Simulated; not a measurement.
# Cu16CO slab: levels of theory, part 2 of 2

Aim: for Cu16CO slab, compare levels of theory; the runs are relaxing the atoms, phonons and single point.

DFT PBE, scalar-relativistic, plane waves, PAW, and further levels as typed in the inputs. The steps go on from the part before.

### 4 Single point: LDA

It takes the final geometry of step 2.

File input.yaml:

```yaml
crystal:
  lattice:
    - [5.112382028, 0.0, 0.0]
    - [2.556191014, 4.4274527101, 0.0]
    - [0.0, 0.0, 24.2613636694]
  atoms:
    - { symbol: Cu, position: [0.0, 0.0, 0.3709601868] }
    - { symbol: Cu, position: [0.5, 0.0, 0.3709601868] }
    - { symbol: Cu, position: [0.0, 0.5, 0.3709601868] }
    - { symbol: Cu, position: [0.5, 0.5, 0.3709601868] }
    - { symbol: Cu, position: [0.1666666667, 0.1666666667, 0.4569867289] }
    - { symbol: Cu, position: [0.6666666667, 0.1666666667, 0.4569867289] }
    - { symbol: Cu, position: [0.1666666667, 0.6666666667, 0.4569867289] }
    - { symbol: Cu, position: [0.6666666667, 0.6666666667, 0.4569867289] }
    - { symbol: Cu, position: [-0.1675628597, 0.3351257194, 0.5432849587] }
    - { symbol: Cu, position: [0.3333333333, 0.3333333333, 0.5410469322] }
    - { symbol: Cu, position: [-0.1675628597, 0.8324371403, 0.5432849587] }
    - { symbol: Cu, position: [0.3351257194, 0.8324371403, 0.5432849587] }
    - { symbol: Cu, position: [0.0, 0.0, 0.6263274501] }
    - { symbol: Cu, position: [0.500442974, -0.0008859481, 0.6302649249] }
    - { symbol: Cu, position: [-0.0008859481, 0.500442974, 0.6302649249] }
    - { symbol: Cu, position: [0.500442974, 0.500442974, 0.6302649249] }
    - { symbol: C, position: [0.3333333333, 0.3333333333, 0.6887382433] }
    - { symbol: O, position: [0.3333333333, 0.3333333333, 0.7370625165] }
scf:
  occupations: { method: gaussian, width: 0.1 }
output:
  forces: true
hamiltonian:
  xc: lda
kpoints:
  mp_grid: { grid: [6, 6, 1] }
efield:
  axis: 3
  dipole_correction: true
```

Launch:

```bash
$ dft run input.yaml --threads 8 --pin off --max-ram 12288MiB --backend cpu --events-out ev --progress --plain --runs-dir out
```

The log of the run, cut to the lines that bear on the results:

```text
Warning: RAYON_NUM_THREADS=8 ignored (pool sized by the plan → 8); use --threads N
[...]
Pseudopotentials: kind: paw
Pseudopotential: Cu, paw, valence charge 19, recommended cutoff 420 eV (normal), Cu.paw
Pseudopotential: C, paw, valence charge 4, recommended cutoff 420 eV (normal), C.paw
Pseudopotential: O, paw, valence charge 6, recommended cutoff 420 eV (normal), O.paw
Functional definition: SPW92
[...]
Crystal: 18 atoms, lattice volume = 549.152 Å³
Basis set: ecut = 420 eV, 10803 PW (Γ)
Bands: 175, of which v1, the nominal top of the filled ones, is band 157 counted from 1 (156 counted from 0)
Symmetry: 6 space group operations
Space group: P3m1 (ITA 156), of the structure as read, at distance tolerance 8.2e-5 Å
k-points: 7 of 36 (time reversal used)
[...]
SCF converged after 11 iterations
Free energy (F): -105682.934528 eV
[...]
E sigma→0 (E₀):  -105682.925151 eV
Entropy (-TS):   -0.018755 eV (-1.042 meV/atom)
Fermi energy:    2.509377 eV
Dipole field:    D = -0.021961 V/Å  (p = -0.066647 e·Å, saw-weighted, corrected)
Work function:   Φ+ = 5.6848 eV   Φ− = 5.1519 eV
Levels:          The Fermi level and band energies are counted from a zero that moves with the ramp; work functions are not
[...]
--- Forces (eV/Å), atoms counted from 1 ---
  atom   1  Cu     0.00000000    -0.00000000     0.48228638
  atom   2  Cu     0.00000000     0.04277756     0.52168709
  atom   3  Cu     0.03704645    -0.02138878     0.52168709
  atom   4  Cu    -0.03704645    -0.02138878     0.52168709
  atom   5  Cu    -0.06818625    -0.03936735    -0.00560630
  atom   6  Cu     0.06818625    -0.03936735    -0.00560630
  atom   7  Cu     0.00000000     0.07873470    -0.00560630
  atom   8  Cu     0.00000000     0.00000000     0.01922083
[...]
```

It took 19 s on 8 threads of Arm Neoverse N1, shared host; peak memory 2.9 GiB.

### 5 Single point: RPBE

It takes the final geometry of step 2.

input.yaml, as its differences from that of step 4:

```diff
@@ -29,3 +29,3 @@
 hamiltonian:
-  xc: lda
+  xc: rpbe
 kpoints:
```

Launch:

```bash
$ dft run input.yaml --threads 8 --pin off --max-ram 12288MiB --backend cpu --events-out ev --progress --plain --runs-dir out
```

The log of the run, cut to the lines that bear on the results:

```text
Warning: RAYON_NUM_THREADS=8 ignored (pool sized by the plan → 8); use --threads N
[...]
Pseudopotentials: kind: paw
Pseudopotential: Cu, paw, valence charge 19, recommended cutoff 420 eV (normal), Cu.paw
Pseudopotential: C, paw, valence charge 4, recommended cutoff 420 eV (normal), C.paw
Pseudopotential: O, paw, valence charge 6, recommended cutoff 420 eV (normal), O.paw
Functional definition: RPBE
[...]
Crystal: 18 atoms, lattice volume = 549.152 Å³
Basis set: ecut = 420 eV, 10803 PW (Γ), exchange–correlation on 72×72×360 points (8 copies of the dense FFT grid, shifted against one another)
Bands: 175, of which v1, the nominal top of the filled ones, is band 157 counted from 1 (156 counted from 0)
Symmetry: 6 space group operations
Space group: P3m1 (ITA 156), of the structure as read, at distance tolerance 8.2e-5 Å
k-points: 7 of 36 (time reversal used)
[...]
SCF converged after 11 iterations
Free energy (F): -106903.071338 eV
[...]
E sigma→0 (E₀):  -106903.062808 eV
Entropy (-TS):   -0.017061 eV (-0.948 meV/atom)
Fermi energy:    3.044421 eV
Dipole field:    D = -0.024344 V/Å  (p = -0.073881 e·Å, saw-weighted, corrected)
Work function:   Φ+ = 5.2156 eV   Φ− = 4.6250 eV
Levels:          The Fermi level and band energies are counted from a zero that moves with the ramp; work functions are not
[...]
--- Forces (eV/Å), atoms counted from 1 ---
  atom   1  Cu    -0.00000000    -0.00000000    -0.19305206
  atom   2  Cu    -0.00000000     0.04375558    -0.15118285
  atom   3  Cu     0.03789345    -0.02187779    -0.15118285
  atom   4  Cu    -0.03789345    -0.02187779    -0.15118285
  atom   5  Cu    -0.08290319    -0.04786418    -0.02190546
  atom   6  Cu     0.08290319    -0.04786418    -0.02190546
  atom   7  Cu    -0.00000000     0.09572836    -0.02190546
  atom   8  Cu     0.00000000     0.00000000     0.01122541
[...]
```

It took 22 s on 8 threads of Arm Neoverse N1, shared host; peak memory 2.9 GiB.

### 6 Single point: revPBE

It takes the final geometry of step 2.

input.yaml, as its differences from that of step 5:

```diff
@@ -29,3 +29,3 @@
 hamiltonian:
-  xc: rpbe
+  xc: revpbe
 kpoints:
```

Launch:

```bash
$ dft run input.yaml --threads 8 --pin off --max-ram 12288MiB --backend cpu --events-out ev --progress --plain --runs-dir out
```

The log of the run, cut to the lines that bear on the results:

```text
[...]
SCF converged after 11 iterations
Free energy (F): -106878.270981 eV
[...]
E sigma→0 (E₀):  -106878.262340 eV
Entropy (-TS):   -0.017282 eV (-0.960 meV/atom)
Fermi energy:    3.018072 eV
Dipole field:    D = -0.023770 V/Å  (p = -0.072136 e·Å, saw-weighted, corrected)
Work function:   Φ+ = 5.2240 eV   Φ− = 4.6473 eV
Levels:          The Fermi level and band energies are counted from a zero that moves with the ramp; work functions are not
[...]
--- Forces (eV/Å), atoms counted from 1 ---
  atom   1  Cu    -0.00000000    -0.00000000    -0.14569729
  atom   2  Cu    -0.00000000     0.04375315    -0.10385972
  atom   3  Cu     0.03789134    -0.02187657    -0.10385972
  atom   4  Cu    -0.03789134    -0.02187657    -0.10385972
  atom   5  Cu    -0.08190266    -0.04728652    -0.02054143
  atom   6  Cu     0.08190266    -0.04728652    -0.02054143
  atom   7  Cu    -0.00000000     0.09457305    -0.02054143
  atom   8  Cu    -0.00000000     0.00000000     0.01203888
[...]
```

Wall time 21 s (8 threads of Arm Neoverse N1, shared host); peak memory 3 GiB.

### 7 Single point: PBE+D3(BJ)

It takes the final geometry of step 2.

input.yaml, as its differences from that of step 6:

```diff
@@ -29,3 +29,4 @@
 hamiltonian:
-  xc: revpbe
+  xc: pbe
+  dispersion: d3bj
 kpoints:
```

Launch:

```bash
$ dft run input.yaml --threads 8 --pin off --max-ram 12288MiB --backend cpu --events-out ev --progress --plain --runs-dir out
```

The log of the run, cut to the lines that bear on the results:

```text
[...]
SCF converged after 11 iterations
Free energy (F): -106823.582929 eV
[...]
E sigma→0 (E₀):  -106823.574140 eV
Entropy (-TS):   -0.017577 eV (-0.977 meV/atom)
Fermi energy:    2.890656 eV
Dipole field:    D = -0.022913 V/Å  (p = -0.069536 e·Å, saw-weighted, corrected)
Work function:   Φ+ = 5.3510 eV   Φ− = 4.7950 eV
Levels:          The Fermi level and band energies are counted from a zero that moves with the ramp; work functions are not
[...]
--- Forces (eV/Å), atoms counted from 1 ---
  atom   1  Cu     0.00000000    -0.00000000     0.13733170
  atom   2  Cu     0.00000000     0.04309992     0.17811452
  atom   3  Cu     0.03732563    -0.02154996     0.17811452
  atom   4  Cu    -0.03732563    -0.02154996     0.17811452
  atom   5  Cu    -0.07960452    -0.04595969     0.06013249
  atom   6  Cu     0.07960452    -0.04595969     0.06013249
  atom   7  Cu    -0.00000000     0.09191939     0.06013249
  atom   8  Cu     0.00000000     0.00000000     0.09095370
[...]
```

Run time: 18 s. Hardware: 8 threads of Arm Neoverse N1, shared host; peak memory 2.9 GiB.

### 8 Single point: r2SCAN

It takes the final geometry of step 2.

input.yaml, as its differences from that of step 7:

```diff
@@ -29,4 +29,3 @@
 hamiltonian:
-  xc: pbe
-  dispersion: d3bj
+  xc: r2scan
 kpoints:
```

Launch:

```bash
$ dft run input.yaml --threads 8 --pin off --max-ram 12288MiB --backend cpu --events-out ev --progress --plain --runs-dir out
```

The log of the run, cut to the lines that bear on the results:

```text
[...]
SCF converged after 12 iterations
Free energy (F): -106914.464413 eV
[...]
E sigma→0 (E₀):  -106914.457134 eV
Entropy (-TS):   -0.014559 eV (-0.809 meV/atom)
Fermi energy:    2.784633 eV
Dipole field:    D = -0.024727 V/Å  (p = -0.075040 e·Å, saw-weighted, corrected)
Work function:   Φ+ = 5.4265 eV   Φ− = 4.8266 eV
Levels:          The Fermi level and band energies are counted from a zero that moves with the ramp; work functions are not
[...]
--- Forces (eV/Å), atoms counted from 1 ---
  atom   1  Cu     0.00000000    -0.00000000     0.21950217
  atom   2  Cu     0.00000000     0.04765867     0.26472317
  atom   3  Cu     0.04127362    -0.02382933     0.26472317
  atom   4  Cu    -0.04127362    -0.02382933     0.26472317
  atom   5  Cu    -0.07794796    -0.04500327    -0.02066166
  atom   6  Cu     0.07794796    -0.04500327    -0.02066166
  atom   7  Cu     0.00000000     0.09000655    -0.02066166
  atom   8  Cu     0.00000000     0.00000000     0.00802755
[...]
```

It took 44 s on 8 threads of Arm Neoverse N1, shared host; peak memory 4.5 GiB.

### 9 Single point: r2SCAN+rVV10

It takes the final geometry of step 2.

input.yaml, as its differences from that of step 8:

```diff
@@ -30,2 +30,3 @@
   xc: r2scan
+  dispersion: rvv10
 kpoints:
```

Launch:

```bash
$ dft run input.yaml --threads 8 --pin off --max-ram 12288MiB --backend cpu --events-out ev --progress --plain --runs-dir out
```

The log of the run, cut to the lines that bear on the results:

```text
Warning: RAYON_NUM_THREADS=8 ignored (pool sized by the plan → 8); use --threads N
[...]
Pseudopotentials: kind: paw
Pseudopotential: Cu, paw, valence charge 19, recommended cutoff 500 eV (meta_gga), Cu.paw
Pseudopotential: C, paw, valence charge 4, recommended cutoff 500 eV (meta_gga), C.paw
Pseudopotential: O, paw, valence charge 6, recommended cutoff 500 eV (meta_gga), O.paw
Functional definition: r2SCAN+rVV10
[...]
Crystal: 18 atoms, lattice volume = 549.152 Å³
Basis set: ecut = 500 eV, 14021 PW (Γ), exchange–correlation on 180×180×800 points (64 copies of the dense FFT grid, shifted against one another)
Bands: 175, of which v1, the nominal top of the filled ones, is band 157 counted from 1 (156 counted from 0)
Symmetry: 6 space group operations
Space group: P3m1 (ITA 156), of the structure as read, at distance tolerance 8.2e-5 Å
k-points: 7 of 36 (time reversal used)
[...]
SCF converged after 12 iterations
Free energy (F): -106896.595896 eV
[...]
E sigma→0 (E₀):  -106896.588699 eV
Entropy (-TS):   -0.014394 eV (-0.800 meV/atom)
Fermi energy:    2.750780 eV
Dipole field:    D = -0.022778 V/Å  (p = -0.069126 e·Å, saw-weighted, corrected)
Work function:   Φ+ = 5.4525 eV   Φ− = 4.8999 eV
Levels:          The Fermi level and band energies are counted from a zero that moves with the ramp; work functions are not
[...]
--- Forces (eV/Å), atoms counted from 1 ---
  atom   1  Cu     0.00000000    -0.00000000     0.27052137
  atom   2  Cu     0.00000000     0.04700936     0.31623841
  atom   3  Cu     0.04071130    -0.02350468     0.31623841
  atom   4  Cu    -0.04071130    -0.02350468     0.31623841
  atom   5  Cu    -0.07801648    -0.04504283    -0.00906330
  atom   6  Cu     0.07801648    -0.04504283    -0.00906330
  atom   7  Cu    -0.00000000     0.09008567    -0.00906330
  atom   8  Cu     0.00000000     0.00000000     0.01936646
[...]
```

Run time: 58 s. Hardware: 8 threads of Arm Neoverse N1, shared host; peak memory 4.9 GiB.

### 10 Summary of results

This closing draws on all 2 parts.

```
step         level  energy (eV)  gap on the mesh (eV)     time
   2           PBE  -106816.408                  0.00  1.9 min
   4           LDA  -105682.925                   n/a     19 s
   5          RPBE  -106903.063                   n/a     22 s
   6        revPBE  -106878.262                   n/a     21 s
   7    PBE+D3(BJ)  -106823.574                   n/a     18 s
   8        r2SCAN  -106914.457                   n/a     44 s
   9  r2SCAN+rVV10  -106896.589                   n/a     58 s
```

Totals of different systems or levels have different zeros; only balanced differences at one level mean anything.

```
            quantity                               value
local modes (step 3)  116, 116, 207, 207, 274, 1843 cm⁻¹
```

In words: The modes of step 3 move 2 of the 18 atoms alone, the rest held, so they are local, harmonic estimates and the soft ones are least sound. The final runs have no spin polarisation, so no magnetic state was tried and one may lie lower.
